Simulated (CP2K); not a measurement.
**Two attempts at C2H7BO (SMILES BCOC)**

Wanted: a single-point energy of C2H7BO, AM1.

Program for the calculation: CP2K 2026.2.

## (1) The structure to begin with

C2H7BO: 11 atoms, total charge 0, spin state singlet. As SMILES, `BCOC`. The shape is that of a GFN2-xTB optimisation. This is one conformer, not always the lowest.

Bond lengths: B1–C2 1.569 Å, C2–O3 1.417 Å, O3–C4 1.401 Å, B1–H5 1.164 Å, B1–H6 1.167 Å, C2–H7 1.106 Å, C2–H8 1.106 Å, C4–H9 1.099 Å, C4–H10 1.088 Å, C4–H11 1.099 Å. Some angles: B1–C2–O3 114.5°, C2–O3–C4 113.2°, B1–C2–H7 109.4°, B1–C2–H8 109.5°, O3–C2–H7 109.3°, O3–C2–H8 109.3°, C2–B1–H5 120.8°, C2–B1–H6 117.6°, O3–C4–H9 111.5°, O3–C4–H10 106.9°.

## (2) First attempt

Contents of mol.inp:

```
&GLOBAL
  PROJECT_NAME mol
  RUN_TYPE ENERGY
  PRINT_LEVEL MEDIUM
&END GLOBAL

&FORCE_EVAL
  METHOD QUICKSTEP
  &DFT
    ! Quickstep
    &QS
      METHOD AM1
      EPS_DEFAULT 1.0E-10
      &SE
        &COULOMB
          CUTOFF [angstrom] 50
          RC_RANGE [angstrom] 0
        &END COULOMB
        &EXCHANGE
          CUTOFF [angstrom] 50
          RC_RANGE [angstrom] 0
        &END EXCHANGE
      &END SE
    &END QS
    &POISSON
      PERIODIC NONE
      POISSON_SOLVER ANALYTIC
    &END POISSON
    ! SCF settings
    &SCF
      SCF_GUESS ATOMIC
      EPS_SCF 1.0E-06
      MAX_SCF 100
      ADDED_MOS 8
      &DIAGONALIZATION
        ALGORITHM STANDARD
      &END DIAGONALIZATION
      &MIXING
        METHOD DIRECT_P_MIXING
        ALPHA 0.4
      &END MIXING
    &PRINT
      &MOMENTS
        PERIODIC F
        REFERENCE COM
        MAX_MOMENT 1
      &END MOMENTS
      &MO ON
        ENERGIES T
        OCCUPATION_NUMBERS T
        NDIGITS 6
        &EACH
          QS_SCF 0
        &END EACH
        ADD_LAST NUMERIC
      &END MO
      &HIRSHFELD OFF
      &END HIRSHFELD
    &END PRINT
  &END DFT
  ! atoms, cell and kinds
  &SUBSYS
    &CELL
      ABC 12.7 11.9 10.7
      PERIODIC NONE
    &END CELL
    &COORD
      SCALED T
      B    0.39187480   0.61922731   0.46807103
      C    0.46276142   0.52621807   0.52912710
      O    0.55557165   0.50080882   0.46134393
      C    0.61711890   0.41738529   0.51797103
      H    0.41658976   0.66220882   0.37483271
      H    0.31429134   0.64369874   0.51983645
      H    0.48418189   0.55193571   0.62516729
      H    0.41613858   0.44854496   0.54181589
      H    0.64312835   0.44293655   0.61169065
      H    0.68570866   0.40495252   0.45857103
      H    0.57381969   0.33779118   0.52627383
    &END COORD
  &END SUBSYS
&END FORCE_EVAL
```

The run is started by

```bash
$ OMP_NUM_THREADS=1 cp2k.psmp -i mol.inp -o mol.out
```

Standard output:

```text
Possible matches for unknown subsection

 MOMENTS

   subsection MOMENTS in section %__ROOT__%FORCE_EVAL%DFT%ENERGY_CORRECTION%PRINT score:  110
   subsection MOMENTS in section %__ROOT__%FORCE_EVAL%DFT%REAL_TIME_PROPAGATION%PRINT score:  110
   subsection MOMENTS in section %__ROOT__%FORCE_EVAL%DFT%PRINT score:  110
   subsection MOMENTS_FT in section %__ROOT__%FORCE_EVAL%DFT%REAL_TIME_PROPAGATION%PRINT score:  107
   enum SILENT in section %__ROOT__%GLOBAL%PRINT for keyword _SECTION_PARAMETERS_ score:  106

 *******************************************************************************
 *   ___                                                                       *
 *  /   \                                                                      *
 * [ABORT]                                                                     *
 *  \___/               unknown subsection MOMENTS of section PRINT            *
 *    |                                                                        *
 *  O/|                                                                        *
 * /| |                                                                        *
 * / \                                               input/input_parsing.F:192 *
 *******************************************************************************

 ===== Routine Calling Stack =====

            6 section_vals_parse
            5 section_vals_parse
            4 section_vals_parse
            3 section_vals_parse
            2 section_vals_parse
            1 read_input

Program received signal SIGABRT: Process abort signal.

Backtrace for this error:
#0  0x41df069af957 in ???
#1  0x41df27264cac in __pthread_kill_implementation
#2  0x41df2720bfb7 in raise
#3  0x41df271f5d37 in abort
#4  0x41df07082d83 in ???
#5  0x41df07084297 in ???
#6  0x41df071f3e77 in ???
#7  0x41df071f38f7 in ???
#8  0x41df071f38f7 in ???
#9  0x41df071f38f7 in ???
#10  0x41df071f38f7 in ???
#11  0x41df06ac9807 in ???
#12  0x41df07334e8b in ???
#13  0x41df07339d0b in ???
#14  0x41df06a50db3 in ???
#15  0x41df06a4ef13 in ???
#16  0x41df271f6573 in __libc_start_call_main
#17  0x41df271f6657 in __libc_start_main_impl
#18  0x41df06a4f06f in ???
#19  0xffffffffffffffff in ???
```

Run time: 0.46 s. Hardware: 1 thread of Arm Neoverse N1, shared host; peak memory 0.13 GiB.

## (3) Diagnosis

The input was rejected.

The log says `\___/               unknown subsection MOMENTS of section PRINT`. What is wrong: a section of the input isn't closed.

## (4) Try two

Contents of job.inp:

```
&GLOBAL
  PROJECT_NAME job
  RUN_TYPE ENERGY
  PRINT_LEVEL MEDIUM
&END GLOBAL

&FORCE_EVAL
  METHOD QUICKSTEP
  &DFT
    &QS
      METHOD AM1
      EPS_DEFAULT 1.0E-10
      &SE
        &COULOMB
          CUTOFF [angstrom] 50
          RC_RANGE [angstrom] 0
        &END COULOMB
        &EXCHANGE
          CUTOFF [angstrom] 50
          RC_RANGE [angstrom] 0
        &END EXCHANGE
      &END SE
    &END QS
    &POISSON
      PERIODIC NONE
      POISSON_SOLVER ANALYTIC
    &END POISSON
    &SCF
      SCF_GUESS ATOMIC
      EPS_SCF 1.0E-06
      MAX_SCF 100
      ADDED_MOS 8
      &DIAGONALIZATION
        ALGORITHM STANDARD
      &END DIAGONALIZATION
      &MIXING
        METHOD DIRECT_P_MIXING
        ALPHA 0.4
      &END MIXING
    &END SCF
    &PRINT
      &MOMENTS
        PERIODIC F
        REFERENCE COM
        MAX_MOMENT 1
      &END MOMENTS
      &MO ON
        ENERGIES T
        OCCUPATION_NUMBERS T
        NDIGITS 6
        &EACH
          QS_SCF 0
        &END EACH
        ADD_LAST NUMERIC
      &END MO
      &HIRSHFELD OFF
      &END HIRSHFELD
    &END PRINT
  &END DFT
  &SUBSYS
    &CELL
      ABC 12.7 11.9 10.7
      PERIODIC NONE
    &END CELL
    &COORD
      SCALED T
      B    0.39187480   0.61922731   0.46807103
      C    0.46276142   0.52621807   0.52912710
      O    0.55557165   0.50080882   0.46134393
      C    0.61711890   0.41738529   0.51797103
      H    0.41658976   0.66220882   0.37483271
      H    0.31429134   0.64369874   0.51983645
      H    0.48418189   0.55193571   0.62516729
      H    0.41613858   0.44854496   0.54181589
      H    0.64312835   0.44293655   0.61169065
      H    0.68570866   0.40495252   0.45857103
      H    0.57381969   0.33779118   0.52627383
    &END COORD
  &END SUBSYS
&END FORCE_EVAL
```

The run is started by

```bash
$ OMP_NUM_THREADS=1 cp2k.psmp -i job.inp > job.out 2>&1
```

Standard output:

```text
CP2K| version string:                                       CP2K version 2026.2
[...]
 GLOBAL| Method name                                                        CP2K
[...]
 GLOBAL| Run type                                                         ENERGY
[...]
                             - Atoms:                                         11
[...]
                             - Spherical basis functions:                     23
[...]
 Number of electrons:                                                         24
[...]
     1 P_Mix/Diag. 0.40E+00    0.0     0.74603749       -20.3315802110 -2.03E+01
[...]
    15 DIIS/Diag.  0.20E-06    0.0     0.00000060       -27.2541125879 -1.61E-11
  *** SCF run converged in    15 steps ***
  Core-core repulsion energy [eV]:                           1548.50378857883652
  Core Hamiltonian energy [eV]:                             -1150.74860180787300
  Two-electron integral energy [eV]:                        -2278.75461214223697
  Electronic energy [eV]:                                   -2290.12590787899126
  Total energy [eV]:                                         -741.62211930015496
  Atomic reference energy [eV]:                               740.32706999200650
  Heat of formation [kcal/mol]:                               -29.86454888138556
[...]
 SE_DIPOLE| Moment [Debye]          0.41119179       0.71440298      -1.37234818
 SE_DIPOLE| Derivative [a.u.]       0.00000000       0.00000000       0.00000000
 ENERGY| Total FORCE_EVAL ( QS ) energy [hartree]            -27.254112587936937
[...]
```

Run time: 0.4 s. Hardware: 1 thread of Arm Neoverse N1, shared host; peak memory 0.14 GiB.

## (5) What came out

Level: AM1.

| quantity | value |
| --- | --- |
| total energy | -27.25411 Eh |
| dipole moment | 1.60 D |
| HOMO energy | -10.53 eV |
| LUMO energy | 1.50 eV |
| HOMO–LUMO gap | 12.03 eV |
| heat of formation | -29.9 kcal/mol |

**Reading.** Mulliken charges run from -0.26 on O3 to +0.30 on B1.
